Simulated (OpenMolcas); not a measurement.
**A workflow on Si2H2OF2 (SMILES F[Si]1(F)O[SiH2]1)**

We compute a single-point energy (HF/ANO-R0), then the energy (CASSCF(2,2)/ANO-R1), then an energy scan (CASPT2(2,2)/ANO-R1), then an energy scan (SC-NEVPT2(2,2)/ANO-R1), then the energy along one coordinate (MC-PDFT[tPBE](2,2)/ANO-R1) of Si2H2OF2. 

Program for the calculation: OpenMolcas 26.06.

## 1. Starting point

Si2H2OF2 has 7 atoms, charge 0, and is taken as a singlet. As SMILES, `F[Si]1(F)O[SiH2]1`. The coordinates come from a PBE0-D4/def2-TZVP relaxation.

Bond lengths: F1–Si2 1.578 Å, Si2–F3 1.578 Å, Si2–O4 1.648 Å, Si2–Si5 2.174 Å, O4–Si5 1.718 Å, Si5–H6 1.482 Å, Si5–H7 1.482 Å. Some angles: F1–Si2–F3 105.1°, F1–Si2–O4 114.7°, F1–Si2–Si5 127.3°, F3–Si2–O4 114.7°, F3–Si2–Si5 127.3°, O4–Si2–Si5 51.2°, Si2–O4–Si5 80.4°, Si2–Si5–O4 48.4°, Si2–Si5–H6 124.7°, Si2–Si5–H7 124.7°.

## 2. The energy at HF/ANO-R0 (sfX2C) (run 1)

Input file coord.xyz:

```xyz
7

F      0.424200    -1.612100     1.693800
Si     0.037900    -1.026000     0.280100
F     -0.194200    -2.288000    -0.639100
O      1.103500     0.077900    -0.322100
Si    -0.304800     1.058600    -0.232800
H     -0.202300     2.188800     0.720000
H     -0.802800     1.532800    -1.545500
```

Input file step1.inp:

```
* F2H2OSi2 Hartree-Fock
>>> EXPORT MOLCAS_PRINT=2
&gateway
coord
coord.xyz
basis
ANO-R0
group
NoSym
&seward
&scf
prorbitals
0
&localisation
occupied
freeze
pipek-mezey
&localisation
fileorb
$Project.LocOrb
virtual
pipek-mezey
```

On the command line:

```
$ export MOLCAS_MEM=1860
$ pymolcas step1.inp > step1.log
```

The log of the run, shortened:

```text
--- Start Module: gateway ---
[...]
--- Stop Module: gateway /rc=_RC_ALL_IS_WELL_ ---
[...]
      Basis functions           35
[...]
       Convergence after  13 Iterations
[...]
::    Total SCF energy                               -853.5247988743
[...]
      Total spin, S                                     0.0000000000
[...]
      Total electronic charge=   56.000000
      Total            charge=   -0.000000
[...]
      Dipole Moment (debye):
      Origin of the operator (angstrom)=    0.1209   -0.6090    0.1373
                   X= -4.7048E-01               Y= -1.8810E+00               Z=  6.6942E-01           Total=  2.0513E+00
      Quadrupole Moment (debye*angstrom):
[...]
--- Start Module: localisation ---
[...]
--- Stop Module: localisation /rc=_RC_ALL_IS_WELL_ ---
--- Start Module: localisation ---
[...]
--- Stop Module: localisation /rc=_RC_ALL_IS_WELL_ ---
[...]
```

Run time: 5.7 s. Hardware: 1 thread of AMD EPYC 7R43 (Zen 3), shared host; peak memory 0.38 GiB.

## 3. A single-point energy at CASSCF(2,2)/ANO-R1 (sfX2C, RICD fitting) (run 2)

coord.xyz is that of step 2.

Input file step2.input:

```
>>> EXPORT MOLCAS_PRINT=2

&GATEWAY
 Coord=coord.xyz
 Basis=ANO-R0
 Group=NoSym

&SEWARD

&RASSCF
 FileOrb=$CurrDir/step1.LocOrb
 Alter=2
 1 20 28
 1 29 34
 Spin=1
 Nactel=2 0 0
 Inactive=27
 Ras2=2
 OrbListing=Nothing
>>> COPY $Project.RunFile RUNFIL1
>>> COPY $Project.RasOrb INPORB

&GATEWAY
 Coord=coord.xyz
 Basis=ANO-R1
 Group=NoSym
 RICD

&SEWARD
>>> COPY $Project.RunFile RUNFIL2

&EXPBAS

&RASSCF
 FileOrb=$Project.ExpOrb
 Spin=1
 Nactel=2 0 0
 Inactive=27
 Ras2=2
 OrbListing=Nothing
```

On the command line:

```
$ export MOLCAS_MEM=1860
$ pymolcas step2.input > step2.log
```

The log of the run, shortened:

```text
--- Start Module: gateway ---
[...]
      Basis functions           35
[...]
      Number of active orbitals                  2
[...]
      Spin quantum number                      0.0
[...]
      Active orbitals                            2
[...]
      Number of CSFs                             3
[...]
      Number of root(s) required                 1
[...]
      Convergence after 13 iterations
[...]
      printout of CI-coefficients larger than  0.05 for root  1
      energy=    -853.540796
      conf/sym  11     Coeff  Weight
             1  20   0.99372 0.98748
             3  02  -0.11191 0.01252
      Natural orbitals and occupation numbers for root  1
      sym 1:   1.974952   0.025048
      ************************************************************************************************************************
      *                                                    Final results                                                     *
[...]
::    RASSCF root number  1 Total energy:   -853.54079596
[...]
      Basis functions           88
[...]
      Convergence after 28 iterations
[...]
::    RASSCF root number  1 Total energy:   -854.47320218
[...]
      Total electronic charge=   56.000000
      Total            charge=   -0.000000
[...]
```

Wall time 24 s (1 thread of AMD EPYC 7R43 (Zen 3), shared host); peak memory 0.38 GiB.

## 4. An energy scan at CASPT2(2,2)/ANO-R1 (sfX2C, RICD fitting, ipea shift 0.25 Eh, pt2 variant SS) (run 3)

Input file step3.input:

```
* F2H2OSi2 CASPT2
>>> COPY $CurrDir/step2.RasOrb $Project.RasOrb
>>> ForEach K in (1, 2, 3, 4, 5, 6, 7, 8, 9)

&GATEWAY
 Coord=$CurrDir/point$K.xyz
 Basis=ANO-R1
 Group=NoSym
 RICD

&SEWARD

&RASSCF
 FileOrb=$Project.RasOrb
 Spin=1
 Nactel=2 0 0
 Inactive=27
 Ras2=2
 OrbListing=Nothing

&CASPT2
 Imaginary=0.2
 Frozen=13
>>> EndDo
```

On the command line:

```
$ export MOLCAS_MEM=1860
$ pymolcas step3.input > step3.log
```

The log of the run:

```text
--- Start Module: gateway ---

                                              &GATEWAY

                       available to each process: 1.9 GB of memory, 1 thread

++    Symmetry information:
      ---------------------

                    Character Table for C1

                             E
                    a        1  x, y, xy, Rz, z, xz, Ry, yz, Rx, I
--

++    Basis set information:
      ----------------------

      Basis set label: F.ANO-R...3S2P1D.

      Electronic valence basis set:
      ------------------
      Associated Effective Charge   9.000000 au
      Associated Actual Charge      9.000000 au
      Nuclear Model: Finite nucleus - Gaussian distribution
        Gaussian exponent, Xi/bohr**(-2):  5.35469E+08

      Shell  nPrim  nBasis  Cartesian Spherical Contaminant
         s      13       3        X
         p       8       2        X
         d       4       1                 X

      Basis set label: SI.ANO-R...4S3P1D.

      Electronic valence basis set:
      ------------------
      Associated Effective Charge  14.000000 au
      Associated Actual Charge     14.000000 au
      Nuclear Model: Finite nucleus - Gaussian distribution
        Gaussian exponent, Xi/bohr**(-2):  4.34677E+08

      Shell  nPrim  nBasis  Cartesian Spherical Contaminant
         s      16       4        X
         p      11       3        X
         d       7       1                 X

      Basis set label: F.ANO-R...3S2P1D.

      Electronic valence basis set:
      ------------------
      Associated Effective Charge   9.000000 au
      Associated Actual Charge      9.000000 au
      Nuclear Model: Finite nucleus - Gaussian distribution
        Gaussian exponent, Xi/bohr**(-2):  5.35469E+08

      Shell  nPrim  nBasis  Cartesian Spherical Contaminant
         s      13       3        X
         p       8       2        X
         d       4       1                 X

      Basis set label: O.ANO-R...3S2P1D.

      Electronic valence basis set:
      ------------------
      Associated Effective Charge   8.000000 au
      Associated Actual Charge      8.000000 au
      Nuclear Model: Finite nucleus - Gaussian distribution
        Gaussian exponent, Xi/bohr**(-2):  5.86314E+08

      Shell  nPrim  nBasis  Cartesian Spherical Contaminant
         s      13       3        X
         p       8       2        X
         d       4       1                 X

      Basis set label: SI.ANO-R...4S3P1D.

      Electronic valence basis set:
      ------------------
      Associated Effective Charge  14.000000 au
      Associated Actual Charge     14.000000 au
      Nuclear Model: Finite nucleus - Gaussian distribution
        Gaussian exponent, Xi/bohr**(-2):  4.34677E+08

      Shell  nPrim  nBasis  Cartesian Spherical Contaminant
         s      16       4        X
         p      11       3        X
         d       7       1                 X

      Basis set label: H.ANO-R...2S1P.

      Electronic valence basis set:
      ------------------
      Associated Effective Charge   1.000000 au
      Associated Actual Charge      1.000000 au
      Nuclear Model: Finite nucleus - Gaussian distribution
        Gaussian exponent, Xi/bohr**(-2):  2.12482E+09

      Shell  nPrim  nBasis  Cartesian Spherical Contaminant
         s       7       2        X
         p       4       1        X
--

++    Molecular structure info:
      -------------------------

                    ************************************************
                    **** Cartesian Coordinates / bohr, angstrom ****
                    ************************************************

     Center  Label                x              y              z                     x              y              z
        1      F1               0.728833      -2.935992       2.934440              0.385682      -1.553660       1.552839
        2      SI2              0.071621      -1.938859       0.529312              0.037900      -1.026000       0.280100
        3      F3              -0.366985      -4.323693      -1.207724             -0.194200      -2.288000      -0.639100
        4      O4               2.085313       0.147210      -0.608681              1.103500       0.077900      -0.322100
        5      SI5             -0.575989       2.000464      -0.439928             -0.304800       1.058600      -0.232800
        6      H6              -0.382292       4.136233       1.360603             -0.202300       2.188800       0.720000
        7      H7              -1.517072       2.896572      -2.920572             -0.802800       1.532800      -1.545500

                    ***************************************
                    *    InterNuclear Distances / bohr    *
                    ***************************************

               1 F1            2 SI2           3 F3            4 O4            5 SI5           6 H6
    1 F1       0.000000
    2 SI2      2.685301        0.000000
    3 F3       4.503783        2.982801        0.000000
    4 O4       4.888750        3.114750        5.134354        0.000000
    5 SI5      6.120255        4.108174        6.374022        3.247392        0.000000
    6 H6       7.329933        6.148481        8.841204        5.087185        2.800167        0.000000
    7 H7       8.564115        6.148743        7.509247        5.087338        2.800400        4.599233

               7 H7
    7 H7       0.000000

                    *******************************************
                    *    InterNuclear Distances / angstrom    *
                    *******************************************

[... 159 lines left out ...]
      Convergence after 33 iterations
[... 12 lines left out ...]
      conf/sym  11     Coeff  Weight
[... 14 lines left out ...]
      RASSCF energy for state  1                   -854.44855307
[... 42 lines left out ...]
      Dipole Moment (debye):
[... 118 lines left out ...]
      Imaginary shift                            0.20
[... 49 lines left out ...]
      Total energy:            -855.1761138453
[... 317 lines left out ...]
                                         RASSCF iterations: Energy and convergence statistics
[... 21 lines left out ...]
      energy=    -854.473199
[... 11 lines left out ...]
++    Final optimization conditions:
[... 17 lines left out ...]
      Von Neumann Entropy (Root   1) =  0.05515
[... 104 lines left out ...]
 ###    WARNING: User changed nr of frozen orbitals.                         ###
[... 87 lines left out ...]
      Reference energy:        -854.4731991342
[... 252 lines left out ...]
      Nuclear repulsion energy =  303.53557279
[... 89 lines left out ...]
      printout of CI-coefficients larger than  0.05 for root  1
[... 9 lines left out ...]
      *                                                    Final results                                                     *
[... 19 lines left out ...]
::    RASSCF root number  1 Total energy:   -854.46114796
[... 92 lines left out ...]
      Spin density orbitals for root   1 are written to the SPDORB.1 file
[... 97 lines left out ...]
  FINAL CASPT2 RESULT:
[... 27 lines left out ...]
::    CASPT2 Root  1     Total energy:   -855.18535026
[... 314 lines left out ...]
      Note: transformation to natural orbitals
[... 8 lines left out ...]
      Natural orbitals and occupation numbers for root  1
[... 20 lines left out ...]
      Final state energy(ies):
[... 94 lines left out ...]
      Natural orbitals for root   1 are written to the RASORB.1 file
[... 72 lines left out ...]
 Compute H0 matrices for state    1
[... 33 lines left out ...]
      Reference weight:           0.83180
[... 326 lines left out ...]
      Convergence after 14 iterations
[... 12 lines left out ...]
      conf/sym  11     Coeff  Weight
[... 14 lines left out ...]
      RASSCF energy for state  1                   -854.36149914
[... 42 lines left out ...]
      Dipole Moment (debye):
[... 117 lines left out ...]
      Imaginary shift                            0.20
[... 51 lines left out ...]
      Total energy:            -855.0715583356
[... 321 lines left out ...]
                                         RASSCF iterations: Energy and convergence statistics
[... 21 lines left out ...]
      energy=    -854.312110
[... 11 lines left out ...]
++    Final optimization conditions:
[... 17 lines left out ...]
      Von Neumann Entropy (Root   1) =  0.57864
[... 103 lines left out ...]
 ###    WARNING: User changed nr of frozen orbitals.                         ###
[... 88 lines left out ...]
      Reference energy:        -854.3121100934
[... 255 lines left out ...]
      Nuclear repulsion energy =  271.32632607
[... 89 lines left out ...]
      printout of CI-coefficients larger than  0.05 for root  1
[... 9 lines left out ...]
      *                                                    Final results                                                     *
[... 19 lines left out ...]
::    RASSCF root number  1 Total energy:   -854.28700520
[... 92 lines left out ...]
      Spin density orbitals for root   1 are written to the SPDORB.1 file
[... 97 lines left out ...]
  FINAL CASPT2 RESULT:
[... 31 lines left out ...]
::    CASPT2 Root  1     Total energy:   -854.97699880
[... 314 lines left out ...]
      Note: transformation to natural orbitals
[... 8 lines left out ...]
      Natural orbitals and occupation numbers for root  1
[... 20 lines left out ...]
      Final state energy(ies):
[... 94 lines left out ...]
      Natural orbitals for root   1 are written to the RASORB.1 file
[... 72 lines left out ...]
 Compute H0 matrices for state    1
[... 33 lines left out ...]
      Reference weight:           0.83572
[... 331 lines left out ...]
      Convergence after 10 iterations
[... 12 lines left out ...]
      conf/sym  11     Coeff  Weight
[... 14 lines left out ...]
      RASSCF energy for state  1                   -854.27783702
[... 42 lines left out ...]
      Dipole Moment (debye):
[... 44 lines left out ...]
      NBO located      0.999 non-bonded electrons on atom SI2
      NBO located      0.999 non-bonded electrons on atom SI2
      NBO located      1.000 non-bonded electrons on atom F3
      NBO located      1.006 non-bonded electrons on atom F3
      NBO located      0.999 non-bonded electrons on atom O4
      NBO located      1.005 non-bonded electrons on atom O4
      NBO located      0.980 non-bonded electrons on atom SI5
      NBO located      0.992 non-bonded electrons on atom SI5
      NBO located      1.000 non-bonded electrons on atom SI5
      NBO located      0.998 non-bonded electrons on atom SI5
      NBO located      0.999 non-bonded electrons on atom SI5
      The remaining   10.961 electrons are to be considered as diffuse
--

--

      Average orbitals are written to the RASORB file
      Natural orbitals for root   1 are written to the RASORB.1 file
      Spin density orbitals for root   1 are written to the SPDORB.1 file

--- Stop Module: rasscf /rc=_RC_ALL_IS_WELL_ ---
--- Module rasscf spent 6 seconds ---

--- Start Module: caspt2 ---

                                              &CASPT2

                       available to each process: 1.9 GB of memory, 1 thread

 ###############################################################################
 ###    WARNING: User changed nr of frozen orbitals.                         ###
 ###############################################################################

++    Wave function specifications:
      -----------------------------

      Number of closed shell electrons          28
      Number of electrons in active shells       2
      Max number of holes in RAS1 space          0
      Max number of electrons in RAS3 space      0
      Number of inactive orbitals               14
      Number of active orbitals                  2
      Number of secondary orbitals              59
      Spin quantum number                      0.0
      State symmetry                             1
      Number of CSFs                             3
      Number of CASSCF root(s) available         1
      CASPT2 state passed to geometry opt.       1
      A file JOBMIX will be created
      This is a CASSCF or RASSCF reference function
--

++    Orbital specifications:
      -----------------------

      Symmetry species                           1
                                                 a
      Frozen orbitals                           13
      Inactive orbitals                         14
      Active orbitals                            2
      Secondary orbitals                        59
      Deleted orbitals                           0
      Number of basis functions                 88
--

++    CASPT2 specifications:
      ----------------------

      Type of calculation                        SS-CASPT2
      Fock operator                              state-specific
      IPEA shift                                 0.25
      Real shift                                 0.00
      Imaginary shift                            0.20
      The input orbitals will be transformed to quasi-canonical
--

--------------------------------------------------------------------------------
 Estimated memory requirements:
  POLY3 :                   250070
  RHS:                      644200
  SIGMA :                   621700
  PRPCTL:                        0
 Available workspace:    232485918

++ CASPT2 computation for group   1

********************************************************************************
 Multi-State initialization phase begins for group   1
--------------------------------------------------------------------------------
********************************************************************************
 Compute H0 matrices for state    1
--------------------------------------------------------------------------------
--------------------------------------------------------------------------------
 H0 matrices have been computed.

********************************************************************************
  CASPT2 EQUATION SOLUTION
--------------------------------------------------------------------------------

  Total nr of CASPT2 parameters:
   Before reduction:      476766
   After  reduction:      467472

 Variance of |WF0>:       3.0634441685

 The contributions to the second order correlation energy in atomic units.
-----------------------------------------------------------------------------------------------------------------------------
  IT.      VJTU        VJTI        ATVX        AIVX        VJAI        BVAT        BJAT        BJAI        TOTAL       RNORM
-----------------------------------------------------------------------------------------------------------------------------
   1    -0.000000   -0.000008    0.000000   -0.012032   -0.027428   -0.000010   -0.059432   -0.582146   -0.681057    0.001535
   2    -0.000000   -0.000009    0.000000   -0.012090   -0.027438   -0.000010   -0.059477   -0.582163   -0.681187    0.000194
   3    -0.000000   -0.000009    0.000000   -0.012091   -0.027438   -0.000010   -0.059477   -0.582161   -0.681186    0.000022
   4    -0.000000   -0.000009    0.000000   -0.012091   -0.027438   -0.000010   -0.059475   -0.582160   -0.681184    0.000002
-----------------------------------------------------------------------------------------------------------------------------

  FINAL CASPT2 RESULT:

      Reference energy:        -854.2778370195
      E2 (Non-variational):      -0.6811836639
      Shift correction:          -0.0030311441
      E2 (Variational):          -0.6842148080
      Total energy:            -854.9620518274
      Residual norm:              0.0000002778
      Reference weight:           0.83625

      Contributions to the CASPT2 correlation energy
      Active & Virtual Only:         -0.0000101552
      One Inactive Excited:          -0.0715664079
      Two Inactive Excited:          -0.6096071008

++ Denominators, etc.
--------------------------------------------------------------------------------------------------------------
 Report on small energy denominators, large coefficients, and large energy contributions.
CASE  SYMM ACTIVE-MIX  NON-ACTIVE INDICES          DENOMINATOR     RHS VALUE       COEFFICIENT     CONTRIBUTION
VJTU     1  Mu1.0001  In1.026                       0.23743132     -0.00000000     -0.00002696      0.00000000
VJTU     1  Mu1.0001  In1.027                       0.15376612      0.00000000      0.00023001      0.00000000
AIVX     1  Mu1.0003  In1.015 Se1.077               4.79962724      0.17782051     -0.03684260     -0.00655137
[... 7 lines of this table left out ...]
BJAIM    1  Se1.082 In1.021 Se1.082 In1.022         7.60258145     -0.19958904      0.02623660     -0.00523654
--

   (Skipping property calculation,
    use PROP keyword to activate)
--

  Total CASPT2 energies:
::    CASPT2 Root  1     Total energy:   -854.96205183

  A NEW JOBIPH FILE NAMED 'JOBMIX' IS PREPARED.
********************************************************************************
--- Stop Module: caspt2 /rc=_RC_ALL_IS_WELL_ ---
--- Module caspt2 spent 2 seconds ---

>>> END FOREACH

.##################.
.# Happy landing! #.
.##################.

    Timing: Wall=190.31 User=173.06 System=15.87
```

It took 3.2 min on 1 thread of AMD EPYC 7R43 (Zen 3), shared host; peak memory 0.088 GiB.

The scan, from its lowest point:

| Si2–F1 (Å) | energy (kJ/mol) |
| --- | --- |
| 1.421 | 63.9 |
| 1.578 | 0.0 |
| 1.736 | 39.7 |
| 1.973 | 165.1 |
| 2.289 | 338.4 |
| 2.683 | 495.1 |
| 3.157 | 586.7 |
| 3.788 | 619.1 |
| 4.735 | 625.9 |

(Part 1 of 3 ends here.)
